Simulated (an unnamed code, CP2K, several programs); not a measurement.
What each method gives for MgGeAs2 (ordering on zincblende)

An ordered 8-atom cell of MgGeAs2 on the zincblende lattice (R3m), relaxed with r2SCAN in the unnamed code, was computed with several methods. Space group R3m (No. 160), trigonal; a = 4.185 Å, c = 40.563 Å in the conventional setting, 25.64 Å³ an atom. Mg has 4 As at 2.53–2.76 Å; Mg has 4 As at 2.56–2.58 Å; Ge has 4 As at 2.30–2.59 Å; Ge has 4 As at 2.46–2.57 Å; As has 4 Mg at 2.53–2.58 Å; As has 1 Ge at 2.30 Å and 3 Mg at 2.56 Å; As has 4 Ge at 2.46–2.59 Å; As has 3 Ge at 2.57 Å and 1 Mg at 2.76 Å. The structure was generated, not taken from experiment, and needn't be the ground state; spin polarisation is off.

```
CELL_PARAMETERS angstrom
2.09273 1.20824 13.52110
-2.09273 1.20824 13.52110
0.00000 -2.41648 13.52110
ATOMIC_POSITIONS crystal
Mg 0.99632 0.99632 0.99632
Mg 0.24794 0.24794 0.24794
Ge 0.50340 0.50340 0.50340
Ge 0.75270 0.75270 0.75270
As 0.31153 0.31153 0.31153
As 0.56015 0.56015 0.56015
As 0.81347 0.81347 0.81347
As 0.06448 0.06448 0.06448
```

Gaps and times are for a single point on this cell; volume and bulk modulus come from each method's own relaxation or energy curve at fixed shape, which is too stiff where a cell has free coordinates or axes. Times are rough, from shared hosts (Arm Neoverse V2), and each method has its own mesh and cell size. A double dagger marks a value from a curve with shape and coordinates held. Gaps from k meshes are read at a limited set of points (mesh, symmetry points, PBE's band edges), so each method's own least gap may be somewhat smaller. Minimal bases can be far off for gaps. d marks a direct gap, i an indirect one (no mark: not told apart), a dash a value that wasn't computed or didn't pass its checks.

| method | kind | gap (eV) | own volume (Å³/atom) | bulk modulus (GPa) | atoms computed | processor time |
| --- | --- | --- | --- | --- | --- | --- |
| light PBE (260 eV, its own mesh) | light plane-wave | overlap 0.23 | – | – | 8 | 11 s |
| PBE | semilocal | overlap 0.32 | 26.53 | 46‡ | 8 | 70 s |
| r2SCAN | semilocal | overlap 0.27 | 25.64 | 51‡ | 8 | 2.8 min |
| PBE/SZV (CP2K) | small basis | overlap 0.10 | – | – | 8 | – |
| PBE/DZVP (CP2K) | small basis | overlap 0.23 | – | – | 8 | – |

With PBE and r2SCAN the bands overlap or touch, or nearly. Semilocal functionals can close a real gap, so this doesn't show a metal; small gaps of other methods may in turn close between the points read or with spin-orbit coupling, and the solid may be a semimetal.

The runs are scalar-relativistic, without spin-orbit coupling.
